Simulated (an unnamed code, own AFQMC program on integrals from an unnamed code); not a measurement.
# SbH3+ (doublet): AFQMC on the coupled-cluster ladder at scale of all distances = 0.883, def2-SVP, part 2 of 2

unnamed code, Gaussian basis, and an in-house AFQMC program on its integrals; all values are calculated; def2-SVP, frozen cores.

## Step 10: Phaseless AFQMC, CISD trial on UHF

It reads the integrals that the CCSD(T) run on this determinant wrote.

Launch:

```console
$ afqmc ham --method phaseless --trial cisd --walkers 60 --populations 1 --least-time 40 --time-step 0.005 --steps-per-block 50 --equilibration-blocks 28 --max-blocks 300 --target-error 0.00032 --factor-cut 1e-05 --start spin_pure --seed 5475 --release-times 0.24,0.51,0.99,1.62,2.4 --release-step 0.03 --release-every 4 --taylor-order 6
```

Output:

```text
orbitals 32  electrons 4 3  factors 275 of 487
reference energy -240.62316905 Eh
CCSD correlation -0.10650842 Eh in 9 cycles, weight of the determinant in the CISD state 0.9412
energy of the start -240.729652 Eh
 block  time / (1/Eh)  mean weight  energy / Eh
     1     0.250  0.9992  -240.729107
     2     0.500  0.9997  -240.729593
     3     0.750  0.9989  -240.730057
     4     1.000  1.0001  -240.730320
     5     1.250  1.0009  -240.729985
     6     1.500  0.9999  -240.730592
     7     1.750  1.0015  -240.731837
     8     2.000  1.0008  -240.732498
     9     2.250  0.9991  -240.732797
    10     2.500  1.0005  -240.733047
    13     3.250  0.9997  -240.732948
    17     4.250  0.9980  -240.731762
    21     5.250  1.0005  -240.731496
    25     6.250  0.9998  -240.730802
    29     7.250  1.0017  -240.732310
    33     8.250  1.0010  -240.731407
    37     9.250  0.9999  -240.731844
    41    10.250  1.0003  -240.730995
    45    11.250  0.9997  -240.731396
    49    12.250  1.0007  -240.731659
    53    13.250  1.0015  -240.735436
    57    14.250  0.9991  -240.731524
    61    15.250  0.9995  -240.732649
    65    16.250  1.0003  -240.732989
    69    17.250  1.0006  -240.731563
    73    18.250  1.0010  -240.731874
    77    19.250  1.0001  -240.732144
    81    20.250  0.9994  -240.730941
    85    21.250  1.0009  -240.731105
    89    22.250  0.9999  -240.732955
    93    23.250  1.0002  -240.732472
    97    24.250  0.9996  -240.732390
   101    25.250  0.9994  -240.732638
   105    26.250  0.9992  -240.732271
   109    27.250  0.9999  -240.731500
   113    28.250  1.0003  -240.731839
   117    29.250  1.0001  -240.731076
   121    30.250  0.9999  -240.731731
   125    31.250  0.9983  -240.732721
   129    32.250  0.9981  -240.733629
   133    33.250  0.9996  -240.732287
   137    34.250  0.9984  -240.731169
   141    35.250  0.9999  -240.731556
   145    36.250  0.9989  -240.732406
   149    37.250  0.9994  -240.732072
   153    38.250  1.0001  -240.732716
   157    39.250  1.0005  -240.732272
   161    40.250  1.0017  -240.731686
   165    41.250  0.9995  -240.732192
   169    42.250  0.9995  -240.730948
   173    43.250  1.0004  -240.730729
   177    44.250  1.0010  -240.731617
   181    45.250  0.9995  -240.731115
   185    46.250  1.0010  -240.731551
blocks merged  error / Eh  count
     1  0.000065  160
     2  0.000085  80
     4  0.000107  40
     8  0.000128  20
    16  0.000156  10
released: time / (1/Eh)  energy / Eh  error  mean overlap
  0.24  -240.731893  0.000100  0.9953
  0.51  -240.731956  0.000103  0.9885
  0.99  -240.731821  0.000086  0.9950
  1.62  -240.732055  0.000131  0.9750
  2.40  -240.731824  0.000097  0.9905
energy -240.731927 +/- 0.000128 Eh
```

Energy -6550.6494 ± 0.0035 eV. Caveats: constraint bias not in the error. The error still grows with block length (0.0029 to 0.0043 eV), so the bar may be too small.

## Step 11: Phaseless AFQMC, single-determinant trial on UHF

It reads the integrals that the CCSD(T) run on this determinant wrote.

Launch:

```console
$ afqmc ham --method phaseless --trial hf --walkers 120 --populations 1 --least-time 40 --time-step 0.005 --steps-per-block 20 --equilibration-blocks 112 --max-blocks 600 --target-error 0.0009600000000000001 --factor-cut 1e-05 --start spin_pure --seed 7835 --taylor-order 6
```

Output:

```text
orbitals 32  electrons 4 3  factors 275 of 487
reference energy -240.62316905 Eh
CCSD correlation -0.10650842 Eh in 9 cycles, weight of the determinant in the CISD state 0.9412
energy of the start -240.623211 Eh
 block  time / (1/Eh)  mean weight  energy / Eh
     1     0.100  0.9995  -240.644410
     2     0.200  1.0008  -240.658350
     3     0.300  1.0011  -240.672688
     4     0.400  0.9999  -240.684197
     5     0.500  1.0001  -240.692712
     6     0.600  1.0012  -240.697870
     7     0.700  0.9994  -240.701887
     8     0.800  1.0008  -240.709210
     9     0.900  1.0010  -240.715967
    10     1.000  1.0006  -240.716818
    13     1.300  0.9998  -240.724930
    25     2.500  0.9982  -240.734034
    37     3.700  0.9990  -240.730718
    49     4.900  0.9995  -240.729423
    61     6.100  1.0003  -240.732413
    73     7.300  0.9998  -240.737416
    85     8.500  0.9995  -240.726016
    97     9.700  1.0010  -240.736535
   109    10.900  0.9995  -240.736481
   121    12.100  0.9987  -240.729377
   133    13.300  0.9982  -240.730066
   145    14.500  0.9999  -240.735300
   157    15.700  1.0000  -240.737578
   169    16.900  1.0004  -240.728633
   181    18.100  1.0002  -240.721147
   193    19.300  1.0019  -240.726669
   205    20.500  1.0005  -240.725543
   217    21.700  1.0009  -240.730466
   229    22.900  1.0003  -240.739246
   241    24.100  1.0008  -240.743850
   253    25.300  0.9997  -240.734875
   265    26.500  0.9998  -240.724711
   277    27.700  1.0002  -240.731739
   289    28.900  1.0010  -240.734180
   301    30.100  1.0006  -240.730880
   313    31.300  1.0002  -240.727173
   325    32.500  0.9994  -240.734815
   337    33.700  0.9996  -240.728344
   349    34.900  0.9994  -240.727212
   361    36.100  0.9987  -240.726349
   373    37.300  0.9986  -240.730119
   385    38.500  1.0004  -240.733204
   397    39.700  1.0001  -240.734677
   409    40.900  0.9993  -240.738169
   421    42.100  1.0014  -240.731958
   433    43.300  0.9999  -240.742920
   445    44.500  1.0009  -240.736329
   457    45.700  0.9991  -240.730911
   469    46.900  0.9992  -240.730102
   481    48.100  1.0007  -240.733811
   493    49.300  0.9989  -240.749517
   505    50.500  1.0016  -240.734677
blocks merged  error / Eh  count
     1  0.000299  400
     2  0.000400  200
     4  0.000530  100
     8  0.000653  50
    16  0.000757  25
    32  0.001048  12
energy -240.732337 +/- 0.000757 Eh
```

Hardware: 1 thread of Arm Neoverse V1, shared host.

Energy -6550.6606 ± 0.0206 eV. Caveats: constraint bias not in the error. The error still grows with block length (0.0178 to 0.0285 eV), so the bar may be too small.

## Step 12: Free-projection AFQMC, CISD trial on UHF

It reads the integrals that the CCSD(T) run on this determinant wrote.

Launch:

```console
$ afqmc ham --method free --trial cisd --walkers 60 --time-step 0.03 --max-blocks 80 --target-error 0.00032 --factor-cut 1e-05 --seed 2548 --times 0,0.3,0.6,1.2,1.8,2.4,3.6,4.8,6 --taylor-order 8
```

Output:

```text
orbitals 32  electrons 4 3  factors 275 of 487
reference energy -240.62316905 Eh
CCSD correlation -0.10650842 Eh in 9 cycles, weight of the determinant in the CISD state 0.9412
repeat  energy at the last time / Eh  error
    10  -240.731997  0.000446
    20  -240.732170  0.000284
    30  -240.732109  0.000200
time / (1/Eh)  energy / Eh  error  mean overlap
  0.00  -240.729645  0.000046  1.0618
  0.30  -240.730772  0.000050  1.0605
  0.60  -240.731182  0.000073  1.0600
  1.20  -240.731614  0.000073  1.0773
  1.80  -240.731862  0.000113  1.0644
  2.40  -240.731781  0.000121  1.0806
  3.60  -240.731995  0.000170  1.0669
  4.80  -240.731825  0.000142  1.0508
  6.00  -240.732011  0.000213  1.0293
energy -240.732011 +/- 0.000213 Eh
```

Hardware: 1 thread of Arm Neoverse V1, shared host.

Energy -6550.6517 ± 0.0058 eV. Caveats: remainder of the start not in the error.

## Step 13: Phaseless AFQMC, first-order trial on UHF (settings varied)

It reads the integrals that the CCSD(T) run on this determinant wrote.

Launch:

```console
$ afqmc ham --method phaseless --trial mp1 --walkers 10 --populations 1 --least-time 40 --time-step 0.01 --steps-per-block 25 --equilibration-blocks 40 --max-blocks 240 --target-error 0.00064 --factor-cut 1e-05 --start spin_pure --seed 1010 --release-times 0.3,0.6,0.9,1.2 --release-step 0.02 --release-every 4 --taylor-order 8
```

Output:

```text
orbitals 32  electrons 4 3  factors 275 of 487
reference energy -240.62316905 Eh
CCSD correlation -0.10650842 Eh in 9 cycles, weight of the determinant in the CISD state 0.9412
energy of the start -240.707288 Eh
 block  time / (1/Eh)  mean weight  energy / Eh
     1     0.250  1.0015  -240.718046
     2     0.500  0.9966  -240.719799
     3     0.750  1.0012  -240.717348
     4     1.000  0.9925  -240.720262
     5     1.250  1.0068  -240.723720
     6     1.500  0.9957  -240.732673
     7     1.750  0.9983  -240.733449
     8     2.000  1.0037  -240.733670
     9     2.250  0.9880  -240.736144
    10     2.500  0.9909  -240.741861
    15     3.750  0.9954  -240.730491
    22     5.500  0.9957  -240.734036
    29     7.250  0.9918  -240.731493
    36     9.000  1.0070  -240.740369
    43    10.750  0.9941  -240.729112
    50    12.500  1.0070  -240.736574
    57    14.250  1.0061  -240.732030
    64    16.000  1.0071  -240.725955
    71    17.750  1.0037  -240.730332
    78    19.500  1.0025  -240.729184
    85    21.250  1.0067  -240.728912
    92    23.000  0.9999  -240.728302
    99    24.750  0.9962  -240.730188
   106    26.500  1.0085  -240.732840
   113    28.250  0.9953  -240.734835
   120    30.000  0.9997  -240.732431
   127    31.750  1.0031  -240.744886
   134    33.500  1.0015  -240.742815
   141    35.250  1.0002  -240.733725
   148    37.000  0.9982  -240.739119
   155    38.750  0.9922  -240.738868
   162    40.500  1.0094  -240.733443
   169    42.250  1.0005  -240.742768
   176    44.000  1.0060  -240.738927
   183    45.750  0.9951  -240.735531
   190    47.500  0.9988  -240.733985
   197    49.250  1.0055  -240.732823
   204    51.000  0.9989  -240.739241
   211    52.750  1.0065  -240.730419
   218    54.500  0.9939  -240.728091
   225    56.250  1.0024  -240.737078
   232    58.000  1.0018  -240.733438
   239    59.750  1.0043  -240.734413
   246    61.500  0.9992  -240.734172
   253    63.250  0.9971  -240.726788
   260    65.000  1.0074  -240.735354
   267    66.750  0.9941  -240.734766
   274    68.500  1.0023  -240.735209
blocks merged  error / Eh  count
     1  0.000375  240
     2  0.000451  120
     4  0.000569  60
     8  0.000637  30
    16  0.000727  15
released: time / (1/Eh)  energy / Eh  error  mean overlap
  0.30  -240.733453  0.000599  0.9926
  0.60  -240.732738  0.000656  0.9909
  0.90  -240.732537  0.000634  0.9949
  1.20  -240.732123  0.000694  0.9887
energy -240.733126 +/- 0.000637 Eh
```

Hardware: 1 thread of Arm Neoverse V1, shared host.

Energy -6550.6821 ± 0.0173 eV. Caveats: constraint bias not in the error.

## Step 14: Free-projection AFQMC, CISD trial on UHF (settings varied)

It reads the integrals that the CCSD(T) run on this determinant wrote.

Launch:

```console
$ afqmc ham --method free --trial cisd --walkers 20 --time-step 0.05 --max-blocks 60 --target-error 0.00064 --factor-cut 1e-05 --seed 6992 --times 0.0,0.4,0.8,1.6,2.4 --taylor-order 10
```

Output:

```text
orbitals 32  electrons 4 3  factors 275 of 487
reference energy -240.62316905 Eh
CCSD correlation -0.10650842 Eh in 9 cycles, weight of the determinant in the CISD state 0.9412
repeat  energy at the last time / Eh  error
    10  -240.731879  0.000302
    20  -240.731700  0.000227
    30  -240.731750  0.000192
time / (1/Eh)  energy / Eh  error  mean overlap
  0.00  -240.729526  0.000066  1.0604
  0.40  -240.731010  0.000113  1.0419
  0.80  -240.731496  0.000155  1.0344
  1.60  -240.731932  0.000170  0.9850
  2.40  -240.731730  0.000187  1.0170
energy -240.731730 +/- 0.000187 Eh
```

Energy -6550.6441 ± 0.0051 eV. Caveats: remainder of the start not in the error.

## Step 15: All levels side by side

On the UHF determinant, counted from CCSDT(Q) (a yardstick, not exact):

```
                                                             level  energy (eV)  from CCSDT(Q) (kJ/mol)  statistical error (kJ/mol)
                                                                HF   -6547.6900                  +285.4                                     
                                                               MP2   -6549.9735                   +65.1                                     
                                                              CCSD   -6550.5882                    +5.8                                     
                                                           CCSD(T)   -6550.6348                    +1.3                                     
                                                          CCSDT(Q)   -6550.6479                     0.0                                     
               Phaseless AFQMC, CISD trial, step 0.005, 60 walkers   -6550.6494                    -0.1                         0.3
Phaseless AFQMC, single-determinant trial, step 0.005, 120 walkers   -6550.6606                    -1.2                         2.0
          Free-projection AFQMC, CISD trial, step 0.03, 60 walkers   -6550.6517                    -0.4                         0.6
         Phaseless AFQMC, first-order trial, step 0.01, 10 walkers   -6550.6821                    -3.3                         1.7
          Free-projection AFQMC, CISD trial, step 0.05, 20 walkers   -6550.6441                    +0.4                         0.5
```

The functionals' totals stand on their own zeros and serve differences with other points: PBE -6574.531 eV; r2SCAN -6577.532 eV; PBE0 -6575.135 eV; B3LYP -6577.275 eV; wB97M-V -6573.668 eV; B2PLYP -6567.106 eV.

## Step 16: What came out

The summary covers parts 1 to 2.

| quantity | value |
| --- | --- |
| CCSD(T) on UHF from CCSDT(Q) | +1.3 kJ/mol |
| Phaseless AFQMC, CISD trial on UHF from CCSDT(Q) | -0.1 ± 0.3 kJ/mol |
| Phaseless AFQMC, single-determinant trial on UHF from CCSDT(Q) | -1.2 ± 2.0 kJ/mol |
| Free-projection AFQMC, CISD trial on UHF from CCSDT(Q) | -0.4 ± 0.6 kJ/mol |

On UHF the phaseless walk with the CISD trial lies -0.1 kJ/mol from CCSDT(Q), within three error bars. Free projection has no constraint; at the last time it gives -0.4 ± 0.6 kJ/mol, and from a start that isn't spin pure other spins can mix in. Error bars are statistical and leave out the constraint, the time step and what remains of the start. Sb carries a core potential, and spin-orbit coupling is left out.
